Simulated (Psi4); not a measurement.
# HF/3-21G run of SiH4O4 (orthosilicic acid)

What is the vertical ionisation energy of SiH4O4 (orthosilicic acid) at HF/3-21G? 

Program for the calculation: Psi4 1.11.

### 1 Starting point

The species is SiH4O4 (9 atoms), meant as a singlet with charge 0. SMILES: `O[Si](O)(O)O`. The coordinates come from a PBE0-D4/def2-TZVP relaxation. This is one conformer, not always the lowest.

Bond lengths: O1–Si2 1.631 Å, Si2–O3 1.631 Å, Si2–O4 1.631 Å, Si2–O5 1.631 Å, O1–H6 0.958 Å, O3–H7 0.958 Å, O4–H8 0.958 Å, O5–H9 0.958 Å. Angles: O1–Si2–O3 106.4°, O1–Si2–O4 115.8°, O1–Si2–O5 106.4°, O3–Si2–O4 106.4°, O3–Si2–O5 115.8°, O4–Si2–O5 106.4°, Si2–O1–H6 116.6°, Si2–O3–H7 116.6°, Si2–O4–H8 116.6°, Si2–O5–H9 116.6°.

### 2 A single-point energy at HF/3-21G

Contents of input.dat:

```
memory 2200 MB

molecule {
  O
  Si 1 1.630981
  O 2 1.630975 1 106.38019
  O 2 1.63098 3 106.38066 1 124.05948
  O 2 1.630982 3 115.84778 1 -117.9703
  H 1 0.958106 2 116.58611 3 36.75556
  H 3 0.958113 2 116.58438 4 -36.74079
  H 4 0.958111 2 116.58379 3 160.76572
  H 5 0.958106 2 116.58573 3 81.24287
  units angstrom
  symmetry c1
  no_reorient
  no_com
}

set globals {
  basis         3-21G
  reference     rhf
  puream        true
  e_convergence 1e-09
  d_convergence 1e-08
  scf_type      pk
}

e, wfn = energy('scf', return_wfn=True)
oeprop(wfn, 'WIBERG_LOWDIN_INDICES', 'MULLIKEN_CHARGES', 'DIPOLE')
print_variables()
```

On the command line:

```bash
$ psi4 -n 1 input.dat output.dat
```

output.dat:

```text
[...]
  Running in c1 symmetry.
[...]
  Nuclear repulsion =  269.977287468162217
[...]
  Multiplicity = 1
[...]
  Nalpha       = 25
  Nbeta        = 25
[...]
    Number of basis functions: 57
[...]
   @RHF iter   1:  -587.53205896737893   -1.04715e+00   1.21798e-02 DIIS/ADIIS
[...]
   @RHF iter  11:  -587.72090948877280    1.25056e-12   1.59928e-09 DIIS
[...]
    Orbital Energies [Eh]
    ---------------------
    Doubly Occupied:
       1A    -68.421713     2A    -20.452015     3A    -20.451431
       4A    -20.451429     5A    -20.451208     6A     -6.206520
       7A     -4.304579     8A     -4.304579     9A     -4.304483
      10A     -1.387416    11A     -1.336771    12A     -1.336769
      13A     -1.330011    14A     -0.785818    15A     -0.706009
      16A     -0.706007    17A     -0.690048    18A     -0.577253
      19A     -0.545289    20A     -0.538195    21A     -0.538192
      22A     -0.517665    23A     -0.508565    24A     -0.490750
      25A     -0.490748
[...]
  @RHF Final Energy:  -587.72090948877280
   => Energetics <=
    Nuclear Repulsion Energy =            269.9772874681622170
    One-Electron Energy =               -1351.7294667284643310
    Two-Electron Energy =                 494.0312697715291961
    Total Energy =                       -587.7209094887728043
[...]
 Multipole Moments:
 ------------------------------------------------------------------------------------
     Multipole            Electronic (a.u.)      Nuclear  (a.u.)        Total (a.u.)
 ------------------------------------------------------------------------------------
 L = 1.  Multiply by 2.5417464519 to convert [e a0] to [Debye]
 Dipole X            :         -0.0000001            0.0000274            0.0000273
 Dipole Y            :         -0.0000419            0.0002551            0.0002131
 Dipole Z            :         -0.0000202            0.0002934            0.0002731
 Magnitude           :                                                    0.0003475
[...]
  Mulliken Charges: (a.u.)
   Center  Symbol    Alpha    Beta     Spin     Total
       1     O     4.44934  4.44934  0.00000 -0.89869
       2    SI     6.05513  6.05513  0.00000  1.88974
       3     O     4.44934  4.44934  0.00000 -0.89868
       4     O     4.44935  4.44935  0.00000 -0.89869
       5     O     4.44935  4.44935  0.00000 -0.89870
       6     H     0.28687  0.28687  0.00000  0.42626
       7     H     0.28687  0.28687  0.00000  0.42625
       8     H     0.28687  0.28687  0.00000  0.42626
       9     H     0.28687  0.28687  0.00000  0.42626
   Total alpha = 25.00000, Total beta = 25.00000, Total charge = -0.00000
[...]
```

Run time: 2.4 s. Hardware: 1 thread of AMD EPYC 7B13 (Zen 3), shared host; peak memory 0.2 GiB.

### 3 The doublet cation: energy and forces at UHF/3-21G

Contents of h4o4si.xyz:

```xyz
9
H4O4Si
O     -0.969050     0.776350    -1.057560
Si     0.000010     0.000030    -0.000040
O      1.527610     0.433680    -0.372150
O     -0.043140    -1.629280    -0.059900
O     -0.515400     0.419370     1.489460
H     -0.639460     0.869750    -1.952330
H      2.226280    -0.135170    -0.046190
H     -0.768040    -2.056130     0.398680
H     -0.818790     1.321420     1.600040
```

Contents of run_ase.py:

```python
import numpy as np
from ase.calculators.psi4 import Psi4
from ase.io import read

a = read('h4o4si.xyz')
calc = Psi4(atoms=a, method='scf', basis='3-21G', memory='2200MB', num_threads=1, charge=1, multiplicity=2, label='psi4-calc', reference='uhf')
calc.psi4.set_options({'puream': True, 'e_convergence': 1e-09, 'd_convergence': 1e-08, 'scf_type': 'pk', 'maxiter': 100})
a.calc = calc

forces = a.get_forces()
print(f'energy: {a.get_potential_energy():.6f} eV')
print('forces / eV A^-1')
print(np.round(forces, 5))
```

On the command line:

```bash
$ python run_ase.py
```

psi4-calc.dat, cut to the lines that bear on the results:

```text
[...]
  Running in c1 symmetry.
[...]
  Nuclear repulsion =  269.977267005942508
[...]
  Multiplicity = 2
[...]
  Nalpha       = 25
  Nbeta        = 24
[...]
    Number of basis functions: 57
[...]
   @UHF iter   1:  -587.14184260446632   -6.56936e-01   8.98937e-03 DIIS/ADIIS
[...]
   @UHF iter  26:  -587.29568396154446   -4.54747e-12   9.24505e-09 DIIS
[...]
   @S^2 Observed:                8.152102821E-01
[...]
  @UHF Final Energy:  -587.29568396154446
   => Energetics <=
    Nuclear Repulsion Energy =            269.9772670059425081
    One-Electron Energy =               -1338.0783609959930800
    Two-Electron Energy =                 480.8054100285062304
    Total Energy =                       -587.2956839615444551
  UHF NO Occupations:
  HONO-2 :   23  A 1.9995408
  HONO-1 :   24  A 1.9684132
[...]
 Multipole Moments:
 ------------------------------------------------------------------------------------
     Multipole            Electronic (a.u.)      Nuclear  (a.u.)        Total (a.u.)
 ------------------------------------------------------------------------------------
 L = 1.  Multiply by 2.5417464519 to convert [e a0] to [Debye]
 Dipole X            :         -0.6695609           -0.0000323           -0.6695932
 Dipole Y            :         -0.5643309           -0.0002244           -0.5645553
 Dipole Z            :         -0.7393097            0.0003169           -0.7389928
 Magnitude           :                                                    1.1459442
[...]
  -Total Gradient:
     Atom            X                  Y                   Z
    ------   -----------------  -----------------  -----------------
       1        0.027551677919     0.000991090054     0.025429954480
       2       -0.063882849896    -0.053847313446    -0.070521703107
       3        0.017885972445     0.011494340132     0.001911583458
       4        0.011001622207     0.031503764756     0.017126242699
       5        0.002378733874     0.005599956349     0.020465294665
       6        0.004372775705    -0.013493856783     0.034166388133
       7       -0.022089903090    -0.004919854869     0.002661510166
       8        0.016599251556     0.031164686474    -0.011017760860
       9        0.006182719280    -0.008492812665    -0.020221509632
[...]
```

The script printed:

```text
energy: -15981.129567 eV
forces / eV A^-1
[[-1.41676 -0.05096 -1.30766]
 [ 3.28499  2.76894  3.62637]
 [-0.91973 -0.59106 -0.0983 ]
 [-0.56573 -1.61999 -0.88067]
 [-0.12232 -0.28796 -1.05237]
 [-0.22486  0.69388 -1.75691]
 [ 1.13591  0.25299 -0.13686]
 [-0.85357 -1.60255  0.56656]
 [-0.31793  0.43672  1.03983]]
```

Wall time 3.3 s (1 thread of AMD EPYC 7B13 (Zen 3), shared host); peak memory 0.21 GiB.

### 4 Summary of results

At HF/3-21G:

| quantity | value |
| --- | --- |
| singlet SiH4O4: total energy | -587.72091 Eh |
| singlet SiH4O4: dipole moment | 0.00 D |
| singlet SiH4O4: HOMO energy | -13.35 eV |
| singlet SiH4O4: LUMO energy | 5.60 eV |
| singlet SiH4O4: HOMO–LUMO gap | 18.95 eV |
| doublet cation: total energy | -587.29568 Eh |
| doublet cation: HOMO energy (highest over α and β) | -17.59 eV |
| doublet cation: LUMO energy (lowest over α and β) | -9.75 eV |
| doublet cation: ⟨S²⟩ | 0.815 |
| doublet cation: largest force on an atom | 5.622 eV/Å |
| vertical ionisation energy (to the doublet cation) | 11.571 eV |

In words: Removing an electron at fixed nuclei costs 11.57 eV (1116 kJ/mol). −ε(HOMO) before ionisation, 13.35 eV, is 1.78 eV above this ionisation energy.
